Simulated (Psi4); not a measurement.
# C2F5 (SMILES F[C](F)C(F)(F)F) at UCCSD/cc-pVDZ

What is the vertical doublet–quartet gap of C2F5 at UCCSD/cc-pVDZ? 

The results are computed with Psi4 1.11.

1 further run of the same task is left out (set aside as unsound or not needed).

### 1 The molecule

C2F5: 7 atoms, total charge 0, spin state doublet. As SMILES, `F[C](F)C(F)(F)F`. Geometry: relaxed at PBE0-D4/def2-TZVP.

Bond lengths: F1–C2 1.312 Å, C2–F3 1.312 Å, C2–C4 1.514 Å, C4–F5 1.327 Å, C4–F6 1.327 Å, C4–F7 1.338 Å. Angles: F1–C2–F3 112.2°, F1–C2–C4 114.4°, F3–C2–C4 114.4°, C2–C4–F5 109.8°, C2–C4–F6 109.7°, C2–C4–F7 111.6°, F5–C4–F6 109.4°, F5–C4–F7 108.1°, F6–C4–F7 108.1°.

### 2 A single-point energy at UCCSD/cc-pVDZ

File input.json:

```json
{
 "schema_name": "qcschema_input",
 "schema_version": 1,
 "molecule": {
  "schema_name": "qcschema_molecule",
  "schema_version": 2,
  "symbols": ["F", "C", "F", "C", "F", "F", "F"],
  "geometry": [2.94991917, -1.5987461, 0.96933502, 0.60851071, -0.88518551, 1.36655545, -0.87707859, -2.79911903, 1.8947528, -0.43150006, 0.90858032, -0.60567612, 1.09218611, 2.88578187, -0.84058797, -2.71137904, 1.69340248, 0.08171176, -0.6306394, -0.20473293, -2.86607202],
  "molecular_charge": 0,
  "molecular_multiplicity": 2,
  "fix_symmetry": "c1",
  "fix_com": true,
  "fix_orientation": true
 },
 "driver": "energy",
 "model": {
  "method": "ccsd",
  "basis": "cc-pVDZ"
 },
 "keywords": {
  "reference": "uhf",
  "puream": true,
  "e_convergence": 1e-09,
  "d_convergence": 1e-08,
  "scf_type": "pk",
  "num_frozen_docc": 7,
  "maxiter": 100
 }
}
```

On the command line:

```
psi4 --qcschema input.json -n 1 --memory 2200MB
```

stdout:

```text
Psi4 1.11 release

   => Loading Basis Set <=

    Name: CC-PVDZ
    Role: ORBITAL
    Keyword: BASIS

         ---------------------------------------------------------
                                   SCF
                              UHF Reference
                        1 Threads,   2098 MiB Core
         ---------------------------------------------------------

  ==> Geometry <==

    Molecular point group: c1
    Full point group: C1

    Geometry (in Bohr), charge = 0, multiplicity = 2:

       Center              X                  Y                   Z               Mass
    ------------   -----------------  -----------------  -----------------  -----------------
         F            2.949919170000    -1.598746100000     0.969335020000    18.998403162730
         C            0.608510710000    -0.885185510000     1.366555450000    12.000000000000
         F           -0.877078590000    -2.799119030000     1.894752800000    18.998403162730
         C           -0.431500060000     0.908580320000    -0.605676120000    12.000000000000
         F            1.092186110000     2.885781870000    -0.840587970000    18.998403162730
         F           -2.711379040000     1.693402480000     0.081711760000    18.998403162730
         F           -0.630639400000    -0.204732930000    -2.866072020000    18.998403162730

  Running in c1 symmetry.

  Rotational constants: A =      0.12587  B =      0.08035  C =      0.06609 [cm^-1]
  Rotational constants: A =   3773.37433  B =   2408.77255  C =   1981.33434 [MHz]
  Nuclear repulsion =  346.112002489475856

  Charge       = 0
  Multiplicity = 2
  Electrons    = 57
  Nalpha       = 29
  Nbeta        = 28

  ==> Algorithm <==

  SCF Algorithm Type is PK.
  DIIS enabled.
  MOM disabled.
  Fractional occupation disabled.
  Guess Type is SAD.
  Energy threshold   = 1.00e-09
  Density threshold  = 1.00e-08
  Integral threshold = 1.00e-12

  ==> Primary Basis <==

  Basis Set: CC-PVDZ
    Blend: CC-PVDZ
    Number of shells: 42
    Number of basis functions: 98
    Number of Cartesian functions: 105
    Spherical Harmonics?: true
    Max angular momentum: 2

  ==> Integral Setup <==

  Using in-core PK algorithm.
   Calculation information:
      Number of atoms:                   7
      Number of AO shells:              42
      Number of primitives:            154
      Number of atomic orbitals:       105
      Number of basis functions:        98

      Integral cutoff                 1.00e-12
      Number of threads:                 1

  Performing in-core PK
  Using 23537052 doubles for integral storage.
  We computed 359061 shell quartets total.
  Whereas there are 408156 unique shell quartets.

  ==> DiskJK: Disk-Based J/K Matrices <==

    J tasked:                  Yes
    K tasked:                  Yes
    wK tasked:                  No
    Memory [MiB]:             1573
    Schwarz Cutoff:          1E-12

  Minimum eigenvalue in the overlap matrix is 4.2771882239E-03.
  Reciprocal condition number of the overlap matrix is 1.0779371673E-03.
    Using symmetric orthogonalization.

  ==> Pre-Iterations <==

  SCF Guess: Superposition of Atomic Densities via on-the-fly atomic UHF (no occupation information).

   -------------------------
    Irrep   Nso     Nmo
   -------------------------
     A         98      98
   -------------------------
    Total      98      98
   -------------------------

  ==> Iterations <==

                        Total Energy        Delta E     RMS |[F,P]|

   @UHF iter SAD:  -572.18695116425624   -5.72187e+02   0.00000e+00
   @UHF iter   1:  -572.75528591038960   -5.68335e-01   6.07770e-03 DIIS/ADIIS
   @UHF iter   2:  -572.86109878272771   -1.05813e-01   3.59151e-03 DIIS/ADIIS
   @UHF iter   3:  -572.90266772282496   -4.15689e-02   5.90111e-04 DIIS/ADIIS
   @UHF iter   4:  -572.90540367049346   -2.73595e-03   1.81921e-04 DIIS/ADIIS
   @UHF iter   5:  -572.90583113831781   -4.27468e-04   7.28557e-05 DIIS
   @UHF iter   6:  -572.90591168276478   -8.05444e-05   3.18863e-05 DIIS
   @UHF iter   7:  -572.90592480075873   -1.31180e-05   1.42706e-05 DIIS
   @UHF iter   8:  -572.90592769418697   -2.89343e-06   4.19337e-06 DIIS
   @UHF iter   9:  -572.90592791311190   -2.18925e-07   1.68535e-06 DIIS
   @UHF iter  10:  -572.90592795104283   -3.79309e-08   7.35228e-07 DIIS
   @UHF iter  11:  -572.90592795844555   -7.40272e-09   2.81245e-07 DIIS
   @UHF iter  12:  -572.90592795931082   -8.65271e-10   1.01013e-07 DIIS
   @UHF iter  13:  -572.90592795942132   -1.10504e-10   3.91266e-08 DIIS
   @UHF iter  14:  -572.90592795943974   -1.84173e-11   1.67214e-08 DIIS
   @UHF iter  15:  -572.90592795944326   -3.52429e-12   7.62038e-09 DIIS
  Energy and wave function converged.

  ==> Post-Iterations <==

   @Spin Contamination Metric:   6.252752490E-03
   @S^2 Expected:                7.500000000E-01
   @S^2 Observed:                7.562527525E-01
   @S   Expected:                5.000000000E-01
   @S   Observed:                5.000000000E-01

    Orbital Energies [Eh]
    ---------------------

    Alpha Occupied:

       1A    -26.376468     2A    -26.376451     3A    -26.372065
       4A    -26.372038     5A    -26.367708     6A    -11.544704
       7A    -11.462709     8A     -1.772178     9A     -1.739202
[... 6 lines of this table left out ...]
      28A     -0.623780    29A     -0.462457

    Alpha Virtual:

      30A      0.272557    31A      0.286659    32A      0.391570
      33A      0.429405    34A      0.453166    35A      0.479520
      36A      0.568794    37A      0.608067    38A      0.646774
[... 19 lines of this table left out ...]
      96A      4.525412    97A      4.562233    98A      4.593667

    Beta Occupied:

       1A    -26.372327     2A    -26.372300     3A    -26.371523
       4A    -26.371500     5A    -26.365642     6A    -11.544444
       7A    -11.433389     8A     -1.769282     9A     -1.723817
[... 5 lines of this table left out ...]
      25A     -0.684354    26A     -0.678137    27A     -0.669553
      28A     -0.603630

    Beta Virtual:

      29A      0.093896    30A      0.286965    31A      0.321897
      32A      0.396233    33A      0.455004    34A      0.472844
      35A      0.502426    36A      0.604288    37A      0.653050
[... 19 lines of this table left out ...]
      95A      4.493881    96A      4.526474    97A      4.566566
      98A      4.597819

    Final Occupation by Irrep:
              A
    DOCC [    28 ]
    SOCC [     1 ]
    NA   [    29 ]
    NB   [    28 ]

  @UHF Final Energy:  -572.90592795944326

   => Energetics <=

    Nuclear Repulsion Energy =            346.1120024894758558
    One-Electron Energy =               -1485.8630777282289728
    Two-Electron Energy =                 566.8451472793099128
    Total Energy =                       -572.9059279594432610

  UHF NO Occupations:
  HONO-2 :   27  A 1.9994473
  HONO-1 :   28  A 1.9983012
  HONO-0 :   29  A 1.0000000
  LUNO+0 :   30  A 0.0016988
  LUNO+1 :   31  A 0.0005527
  LUNO+2 :   32  A 0.0004187
  LUNO+3 :   33  A 0.0002407

Computation Completed

Properties will be evaluated at   0.000000,   0.000000,   0.000000 [a0]

Properties computed using the SCF density matrix

 Multipole Moments:

 ------------------------------------------------------------------------------------
     Multipole            Electronic (a.u.)      Nuclear  (a.u.)        Total (a.u.)
 ------------------------------------------------------------------------------------

 L = 1.  Multiply by 2.5417464519 to convert [e a0] to [Debye]
 Dipole X            :          0.5792416           -0.5308618            0.0483797
 Dipole Y            :          0.1146572           -0.0703545            0.0443027
 Dipole Z            :          2.5388266           -2.2824677            0.2563589
 Magnitude           :                                                    0.2646190

 ------------------------------------------------------------------------------------

	total time  =          7 seconds =       0.12 minutes
 MINTS: Wrapper to libmints.

   Calculation information:
      Number of threads:                 1
      Number of atoms:                   7
      Number of AO shells:              42
      Number of SO shells:              42
      Number of primitives:            154
      Number of atomic orbitals:       105
      Number of basis functions:        98

      Number of irreps:                  1
      Integral cutoff                 1.00e-12
      Number of functions per irrep: [  98 ]

 OEINTS: Overlap, kinetic, potential, dipole, and quadrupole integrals
         stored in file 35.

      Computing two-electron integrals...done
      Computed 10137056 non-zero two-electron integrals.
        Stored in file 33.

	Wfn Parameters:
	--------------------
	Wavefunction         = CCSD
	Number of irreps     = 1
	Number of MOs        = 98
	Number of active MOs = 91
	AO-Basis             = NONE
	Semicanonical        = false
	Reference            = UHF
	Print Level          = 1

	IRREP	# MOs	# FZDC	# DOCC	# SOCC	# VIRT	# FZVR
	-----	-----	------	------	------	------	------
	 A	   98	    7	    21	    1	    69	    0
	Transforming integrals...
	IWL integrals will be deleted.
	(OO|OO)...
	Presorting SO-basis two-electron integrals.
	Sorting File: SO Ints (nn|nn) nbuckets = 1
	Constructing frozen core operators
	Starting AA/AB first half-transformation.
	Sorting AA/AB half-transformed integrals.
	Starting BB first half-transformation.
	Sorting BB half-transformed integrals.
	First half integral transformation complete.
	Starting AA second half-transformation.
	Starting AB second half-transformation.
	Starting BB second half-transformation.
	Two-electron integral transformation complete.
	(OO|OV)...
	Starting AA second half-transformation.
	Starting AB second half-transformation.
	Starting BB second half-transformation.
	Two-electron integral transformation complete.
	(OO|VV)...
	Starting AA second half-transformation.
	Starting AB second half-transformation.
	Starting BB second half-transformation.
	Two-electron integral transformation complete.
	(OV|OO)...
	Starting AA/AB first half-transformation.
	Sorting AA/AB half-transformed integrals.
	Starting BB first half-transformation.
	Sorting BB half-transformed integrals.
	First half integral transformation complete.
	Starting AA second half-transformation.
	Starting AB second half-transformation.
	Starting BB second half-transformation.
	Two-electron integral transformation complete.
	(OV|OV)...
	Starting AA second half-transformation.
	Starting AB second half-transformation.
	Starting BB second half-transformation.
	Two-electron integral transformation complete.
	(OV|VV)...
	Starting AA second half-transformation.
	Starting AB second half-transformation.
	Starting BB second half-transformation.
	Two-electron integral transformation complete.
	(VV|OO)...
	Starting AA/AB first half-transformation.
	Sorting AA/AB half-transformed integrals.
	Starting BB first half-transformation.
	Sorting BB half-transformed integrals.
	First half integral transformation complete.
	Starting AA second half-transformation.
	Starting AB second half-transformation.
	Starting BB second half-transformation.
	Two-electron integral transformation complete.
	(VV|OV)...
	Starting AA second half-transformation.
	Starting AB second half-transformation.
	Starting BB second half-transformation.
	Two-electron integral transformation complete.
	(VV|VV)...
	Starting AA second half-transformation.
	Starting AB second half-transformation.
	Starting BB second half-transformation.
	Two-electron integral transformation complete.
	Frozen core energy     =   -595.43883458266805

	Size of irrep 0 of <AB|CD> integrals:      5.504 (MW) /     44.030 (MB)
	Total:                                     5.504 (MW) /     44.030 (MB)

	Size of irrep 0 of <ab|cd> integrals:      5.832 (MW) /     46.658 (MB)
	Total:                                     5.832 (MW) /     46.658 (MB)

	Size of irrep 0 of <Ab|Cd> integrals:     23.329 (MW) /    186.631 (MB)
	Total:                                    23.329 (MW) /    186.631 (MB)

	Size of irrep 0 of <IA|BC> integrals:      7.227 (MW) /     57.818 (MB)
	Total:                                     7.227 (MW) /     57.818 (MB)

	Size of irrep 0 of <ia|bc> integrals:      7.203 (MW) /     57.624 (MB)
	Total:                                     7.203 (MW) /     57.624 (MB)

	Size of irrep 0 of <Ia|Bc> integrals:      7.438 (MW) /     59.506 (MB)
	Total:                                     7.438 (MW) /     59.506 (MB)

	Size of irrep 0 of <iA|bC> integrals:      6.999 (MW) /     55.989 (MB)
	Total:                                     6.999 (MW) /     55.989 (MB)

	Size of irrep 0 of tIjAb amplitudes:       2.231 (MW) /     17.852 (MB)
	Total:                                     2.231 (MW) /     17.852 (MB)

	Nuclear Rep. energy          =    346.11200248947586
	SCF energy                   =   -572.90592795944326
	One-electron energy          =   -604.68867411423935
	Two-electron (AA) energy     =     67.17821428322284
	Two-electron (BB) energy     =     61.10191550240464
	Two-electron (AB) energy     =    152.82944846236569
	Two-electron energy          =    281.10957824799317
	Reference energy             =   -572.90592795943849

	total time  =         15 seconds =       0.25 minutes
            **************************
            *                        *
            *        CCENERGY        *
            *                        *
            **************************

    Nuclear Rep. energy (wfn)     =  346.112002489475856
    SCF energy          (wfn)     = -572.905927959443261
    Reference energy    (file100) = -572.905927959438486

    Input parameters:
    -----------------
    Wave function   =     CCSD
    Reference wfn   =     UHF
    Brueckner       =     No
    Memory (Mbytes) =     2200.0
    Maxiter         =    100
    R_Convergence   =     1.0e-07
    E_Convergence   =     1.0e-09
    Restart         =     Yes
    DIIS            =     Yes
    AO Basis        =     NONE
    ABCD            =     NEW
    Cache Level     =     2
    Cache Type      =     LRU
    Print Level     =     1
    Num. of threads =     1
    # Amps to Print =     10
    Print MP2 Amps? =     No
    Analyze T2 Amps =     No
    Print Pair Ener =     No
    Local CC        =     No
    SCS-MP2         =     False
    SCSN-MP2        =     False
    SCS-CCSD        =     False

MP2 correlation energy -1.1556698698284102
                Solving CC Amplitude Equations
                ------------------------------
  Iter             Energy              RMS        T1Diag      D1Diag    New D1Diag    D2Diag
  ----     ---------------------    ---------   ----------  ----------  ----------   --------
     0        -1.155669869828410    0.000e+00    0.000000    0.000000    0.000000    0.000000
     1        -1.145886352390165    1.197e-01    0.015433    0.000000    0.000000    0.000000
     2        -1.169255870485865    3.363e-02    0.014975    0.000000    0.000000    0.000000
[... 15 lines of this table left out ...]
    18        -1.175130460721971    1.569e-08    0.019376    0.000000    0.000000    0.000000

    Iterations converged.

    Largest TIA Amplitudes:
             16   0         0.0245292819
              9   0        -0.0222367750
             12   2        -0.0194946383
              8   1        -0.0192171166
             17   1        -0.0155350716
              8   4         0.0124265153
             21   4         0.0116265040
             10   5        -0.0107164086
             14   5         0.0106516501
              9   5         0.0098282297

    Largest Tia Amplitudes:
             11   0         0.0592545816
             14   0         0.0254797262
              9   0         0.0233087202
              8   1        -0.0231301165
             20   0        -0.0215830307
             12   0        -0.0214030969
             15   1         0.0206931730
             12   3        -0.0171752275
             11   5         0.0162504357
             17   2        -0.0140133477

    Largest TIJAB Amplitudes:
     21  20   3   1         0.0069018830
     20  16   4   0         0.0062732507
     20  19   1   0         0.0062490980
     21  20   5   0        -0.0060349302
     20   9  12   0         0.0058572455
      9   8   1   0         0.0055120827
     20  18   1   0         0.0054256998
     21  10  11   6         0.0052802995
     21  20   2   1         0.0052538512
     21  20   7   6         0.0050740956

    Largest Tijab Amplitudes:
     11  10  12   0         0.0087991513
     20  16   1   0         0.0082466911
     11  10   1   0        -0.0069490800
     16  10  10   0         0.0066489482
     20   8  13   1         0.0065518341
     20  11   2   0         0.0065083396
     20  19   2   1        -0.0063457848
     11   7  10   0         0.0062054520
     11   7   2   0        -0.0060598531
     16  10   2   0        -0.0059384831

    Largest TIjAb Amplitudes:
     20  20   0   1        -0.0200066399
      5   5   3   4         0.0182547667
     20  20   3   4         0.0170941866
      9   8   0   1        -0.0144986855
      5  20   3   4        -0.0128127593
      5   5   0   1        -0.0127793073
     17  17   2   3        -0.0124802301
     10  10  11  12        -0.0118254711
     10  10   0   1        -0.0117703591
      5  20   3   7        -0.0117458672

    SCF energy       (wfn)                    = -572.905927959443261
    Reference energy (file100)                = -572.905927959438486

    Opposite-spin MP2 correlation energy      =   -0.833968171900748
    Same-spin MP2 correlation energy          =   -0.321701697927662
    Singles MP2 correlation energy            =   -0.000000000000000
    MP2 correlation energy                    =   -1.155669869828410
      * MP2 total energy                      = -574.061597829266930

    Opposite-spin CCSD correlation energy     =   -0.886906035854751
    Same-spin CCSD correlation energy         =   -0.288224424867219
    Singles CCSD correlation energy           =    0.000000000000000
    CCSD correlation energy                   =   -1.175130460721971
      * CCSD total energy                     = -574.081058420160502

    Psi4 run time: 0:03:43.67
```

The result, in JSON:

```text
{
 "driver": "energy",
 "model": {
  "method": "ccsd",
  "basis": "cc-pVDZ"
 },
 "success": true,
 "return_result": -574.0810584201605,
 "properties": {
  "calcinfo_nbasis": 98,
  "calcinfo_nmo": 98,
  "calcinfo_nalpha": 29,
  "calcinfo_nbeta": 28,
  "calcinfo_natom": 7,
  "nuclear_repulsion_energy": 346.11200248947586,
  "return_energy": -574.0810584201605,
  "scf_one_electron_energy": -1485.863077728229,
  "scf_two_electron_energy": 566.8451472793099,
  "scf_dipole_moment": [0.04837970922083701, 0.0443026577991234, 0.25635892961702167],
  "scf_total_energy": -572.9059279594433,
  "scf_iterations": 15,
  "mp2_same_spin_correlation_energy": -0.32170169792766196,
  "mp2_opposite_spin_correlation_energy": -0.8339681719007482,
  "mp2_singles_energy": -4.99582303924304e-28,
  "mp2_doubles_energy": -1.1556698698284102,
  "mp2_correlation_energy": -1.1556698698284102,
  "mp2_total_energy": -574.0615978292669,
  "ccsd_same_spin_correlation_energy": -0.28822442486721933,
  "ccsd_opposite_spin_correlation_energy": -0.8869060358547514,
  "ccsd_singles_energy": 1.442850144748963e-16,
  "ccsd_doubles_energy": -1.1751304607219706,
  "ccsd_correlation_energy": -1.1751304607219706,
  "ccsd_total_energy": -574.0810584201605,
  "ccsd_iterations": 18
 }
}
```

It took 3.8 min on 1 thread of Intel Xeon Platinum 8259CL at 2.50GHz (Skylake/Cascade Lake), shared host; peak memory 0.9 GiB.

(Part 1 of 2 ends here.)
